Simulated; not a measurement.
# ZrP2: the cost of one run

Program: an electronic-structure code. Level of theory: DFT PBE, scalar-relativistic, plane waves, PAW. These are calculated values, not measurements.

### Step 1. The structure to begin with

It takes space group Fd-3m (No. 227, cubic). The conventional cell has a = 7.750 Å, b = 7.750 Å, c = 7.750 Å, α = 90.00°, β = 90.00°, γ = 90.00°. Around Zr (site symmetry -43m) lie 4 P at 1.68 Å. Around P (site symmetry -3m) lie 2 Zr at 1.68 Å.

As a file:

```cif
data_structure
_symmetry_space_group_name_H-M 'P 1'
_symmetry_Int_Tables_number 1
_cell_length_a 5.4803
_cell_length_b 5.4803
_cell_length_c 5.4803
_cell_angle_alpha 60.000
_cell_angle_beta 60.000
_cell_angle_gamma 60.000
_cell_volume 116.39
loop_
_atom_site_label
_atom_site_type_symbol
_atom_site_fract_x
_atom_site_fract_y
_atom_site_fract_z
_atom_site_occupancy
Zr1 Zr 0.50000 0.50000 0.50000 1
Zr2 Zr 0.75000 0.75000 0.75000 1
P1 P 0.62500 0.62500 0.62500 1
P2 P 0.12500 0.62500 0.62500 1
P3 P 0.62500 0.62500 0.12500 1
P4 P 0.62500 0.12500 0.62500 1
```

This is candidate A: beta-cristobalite type (Fd-3m, No. 227).

(A quick probe on a coarse mesh, which set the mesh and smearing, is not shown.)

### Step 3. A loose first relaxation (candidate A)

File input.yaml:

```yaml
crystal:
  lattice:
    - [0.0, 3.8751619254, 3.8751619254]
    - [3.8751619254, 0.0, 3.8751619254]
    - [3.8751619254, 3.8751619254, 0.0]
  atoms:
    - { symbol: Zr, position: [0.5, 0.5, 0.5] }
    - { symbol: Zr, position: [0.75, 0.75, 0.75] }
    - { symbol: P, position: [0.625, 0.625, 0.625] }
    - { symbol: P, position: [0.125, 0.625, 0.625] }
    - { symbol: P, position: [0.625, 0.625, 0.125] }
    - { symbol: P, position: [0.625, 0.125, 0.625] }
basis:
  ecutwfc: 420
kpoints:
  mp_grid: { grid: [4, 4, 4] }
hamiltonian:
  xc: pbe
scf:
  occupations: { method: gaussian, width: 0.1 }
  lower_state_search: "off"
output:
  forces: true
  stress: true
  eigenvalues: true
relax:
  adjacent_minimum: "off"
  f_tol: 0.04
  max_steps: 70
  cell: { stress_tol: 0.4 }
```

Command:

```bash
> dft run input.yaml --threads 1 --pin off --max-ram 2560MiB --backend cpu --events-out ev --progress --plain --runs-dir out
```

Q: Estimate wall time and peak memory on 1 thread of Intel Xeon Platinum 8375C at 2.90GHz (Ice Lake), shared host.

About 39 s, with a peak of 0.59 GiB.
